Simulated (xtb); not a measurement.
# C2H6BCl2N (SMILES CCNB(Cl)Cl): GFN0-xTB

Aim: the vertical singlet–triplet gap of C2H6BCl2N at GFN0-xTB, from 2 runs. 

The results are computed with xtb 6.7.1.

19 further runs of the same task are left out: 19 set aside as unsound or not needed.

## Step 1: Starting point

The species is C2H6BCl2N (12 atoms), meant as a singlet with charge 0. As SMILES, `CCNB(Cl)Cl`. The coordinates come from a GFN2-xTB relaxation. This is one conformer, not always the lowest.

Bond lengths: C1–C2 1.518 Å, C2–N3 1.461 Å, N3–B4 1.384 Å, B4–Cl5 1.756 Å, B4–Cl6 1.731 Å, C1–H7 1.087 Å, C1–H8 1.086 Å, C1–H9 1.085 Å, C2–H10 1.097 Å, C2–H11 1.096 Å, N3–H12 1.012 Å. Some angles: C1–C2–N3 115.1°, C2–N3–B4 135.4°, N3–B4–Cl5 116.4°, N3–B4–Cl6 126.0°, Cl5–B4–Cl6 117.6°, C1–C2–H10 109.3°, C1–C2–H11 109.2°, N3–C2–H10 107.7°, N3–C2–H11 107.4°, C2–C1–H7 108.8°.

## Step 2: Energy and gradient at GFN0-xTB

The input, struc.xyz:

```xyz
12

C     -0.12451    -1.13073     0.96363
C      0.74383    -0.62531    -0.17483
N      0.30569     0.63068    -0.77926
B     -0.70498     1.54353    -0.53134
Cl    -0.78257     2.93251    -1.60331
Cl    -1.88539     1.43776     0.72990
H      0.27805    -2.07665     1.31756
H     -1.14543    -1.28908     0.62987
H     -0.13407    -0.42542     1.78862
H      1.76926    -0.48126     0.18680
H      0.77134    -1.37973    -0.97003
H      0.90878     0.86370    -1.55760
```

The run is started by

```sh
$ xtb --json --grad -c 0 --gfn 0 -- struc.xyz > xtb.out
```

Log:

```text
* xtb version 6.7.1
[...]
          :  # basis functions                  48          :
[...]
          :  # electrons                        36          :
[...]
 Zeroth order Hamiltonian       ...        0 min,  0.001 sec ( 14.498%)
[...]
         ::                     SUMMARY                     ::
         :::::::::::::::::::::::::::::::::::::::::::::::::::::
         :: total energy             -20.519876000106 Eh    ::
         :: gradient norm              0.027117080769 Eh/a0 ::
         :: HOMO-LUMO gap              5.928119999623 eV    ::
         ::.................................................::
         :: H0 energy                -20.618844857985 Eh    ::
         :: repulsion energy           0.184104097941 Eh    ::
         :: electrostat energy        -0.060540205291 Eh    ::
         :: -> Gsolv                   0.000000000000 Eh    ::
         ::    -> Gsasa                0.000000000000 Eh    ::
         ::    -> Gshift               0.000000000000 Eh    ::
         :: dispersion energy         -0.003885148308 Eh    ::
         :: short-range corr.         -0.020709886464 Eh    ::
         :: add. restraining           0.000000000000 Eh    ::
         :: total charge              -0.000000000000 e     ::
         :::::::::::::::::::::::::::::::::::::::::::::::::::::
[...]
        18        2.0000           -0.4273203             -11.6280 (HOMO)
        19                         -0.2094659              -5.6999 (LUMO)
[...]
     #   Z          covCN         q      C6AA      α(0)
     1   6          3.752    -0.414    33.144     8.308
     2   6          3.730     0.225    19.239     6.335
     3   7          2.643    -0.730    38.752     9.320
     4   5          2.486     0.226    32.738     9.677
     5  17          0.932    -0.137   101.418    15.394
     6  17          0.914    -0.150   101.838    15.426
     7   1          0.925     0.135     1.498     1.914
     8   1          0.925     0.190     1.150     1.677
     9   1          0.925     0.190     1.151     1.678
    10   1          0.924     0.063     2.160     2.298
    11   1          0.924     0.061     2.186     2.312
    12   1          0.860     0.341     0.604     1.217
[...]
     #   Z sym  total        # sym  WBO       # sym  WBO       # sym  WBO
 ---------------------------------------------------------------------------
     1   6      3.980 --     2      1.026     7      0.981     8      0.980
                             9      0.979
     2   6      3.943 --     1      1.026    11      0.977    10      0.976
                             3      0.944
     3   7      3.103 --     4      1.123    12      0.952     2      0.944
     4   5      2.909 --     3      1.123     6      0.897     5      0.852
     5  17      0.947 --     4      0.852
     6  17      1.006 --     4      0.897
     7   1      0.981 --     1      0.981
     8   1      0.990 --     1      0.980
     9   1      0.993 --     1      0.979
    10   1      0.990 --     2      0.976
    11   1      0.989 --     2      0.977
[...]
          | TOTAL ENERGY              -20.519876000106 Eh   |
          | GRADIENT NORM               0.027117080769 Eh/α |
          | HOMO-LUMO GAP               5.928119999623 eV   |
           -------------------------------------------------
[...]
```

Standard error:

```text
normal termination of xtb
```

Run time: 0.03 s. Hardware: 1 thread of Arm Neoverse N1, shared host.

## Step 3: The triplet, same level

The input, mol.coord:

```
$coord
     -0.235289799777     -2.136770020898      1.820996785473  c
      1.405634983280     -1.181664642990     -0.330380818368  c
      0.577670379037      1.191812472279     -1.472587979876  n
     -1.332219123339      2.916848965144     -1.004087079059  b
     -1.478842973348      5.541640757726     -3.029816792874  cl
     -3.562870738108      2.716972632942      1.379311098364  cl
      0.525438348952     -3.924299756704      2.489827552762  h
     -2.164548994930     -2.436008152733      1.190281794118  h
     -0.253355581529     -0.803927287938      3.380001941028  h
      3.343416843255     -0.909449594737      0.353000840080  h
      1.457621348969     -2.607311825930     -1.833091032671  h
      1.717345307537      1.632156453839     -2.943437411717  h
$end
```

The run is started by

```sh
$ xtb mol.coord --grad --gfn 0 -u 2 --json --parallel 1 > xtb.out 2> xtb.err
```

Log (excerpt; [...] marks lines left out):

```text
* xtb version 6.7.1
[...]
          :  # basis functions                  48          :
[...]
          :  # electrons                        36          :
[...]
 Zeroth order Hamiltonian       ...        0 min,  0.001 sec ( 14.720%)
[...]
         ::                     SUMMARY                     ::
         :::::::::::::::::::::::::::::::::::::::::::::::::::::
         :: total energy             -20.302025274738 Eh    ::
         :: gradient norm              0.155168274857 Eh/a0 ::
         :: HOMO-LUMO gap              1.057915768650 eV    ::
         ::.................................................::
         :: H0 energy                -20.400994132612 Eh    ::
         :: repulsion energy           0.184104097936 Eh    ::
         :: electrostat energy        -0.060540205291 Eh    ::
         :: -> Gsolv                   0.000000000000 Eh    ::
         ::    -> Gsasa                0.000000000000 Eh    ::
         ::    -> Gshift               0.000000000000 Eh    ::
         :: dispersion energy         -0.003885148308 Eh    ::
         :: short-range corr.         -0.020709886464 Eh    ::
         :: add. restraining           0.000000000000 Eh    ::
         :: total charge               0.000000000000 e     ::
         :::::::::::::::::::::::::::::::::::::::::::::::::::::
[...]
        19        1.0000           -0.2094659              -5.6999 (HOMO)
        20                         -0.1705882              -4.6419 (LUMO)
[...]
          | TOTAL ENERGY              -20.302025274738 Eh   |
          | GRADIENT NORM               0.155168274857 Eh/α |
          | HOMO-LUMO GAP               1.057915768650 eV   |
           -------------------------------------------------
[...]
```

Standard error:

```text
normal termination of xtb
```

Run time: 0.03 s. Hardware: 1 thread of Arm Neoverse N1, shared host.

## Step 4: Outcome

Level: GFN0-xTB.

| quantity | value |
| --- | --- |
| singlet: total energy | -20.51988 Eh |
| singlet: dipole moment | 3.13 D |
| singlet: HOMO energy | -11.63 eV |
| singlet: LUMO energy | -5.70 eV |
| singlet: HOMO–LUMO gap | 5.93 eV |
| singlet: dispersion energy | -10.20 kJ/mol |
| singlet: largest force on an atom | 1.071 eV/Å |
| singlet: mean polarisability (D4 model) | 75.6 bohr³ |
| triplet: total energy | -20.30203 Eh |
| triplet: dipole moment | 9.27 D |
| triplet: HOMO energy (partly filled) | -5.70 eV |
| triplet: LUMO energy | -4.64 eV |
| triplet: dispersion energy | -10.20 kJ/mol |
| triplet: largest force on an atom | 6.340 eV/Å |
| triplet: mean polarisability (D4 model) | 75.6 bohr³ |
| vertical energy of the triplet above the singlet | 5.928 eV |

**Reading.** The method runs without spin polarisation, so open shells lack the exchange term that lowers high spin: such gaps come out too high and can have the wrong sign. The largest force (singlet) is 1.07 eV/Å: the shape isn't a stationary point for this species at this level. At this shape the triplet lies 5.93 eV (137 kcal/mol) above the singlet.
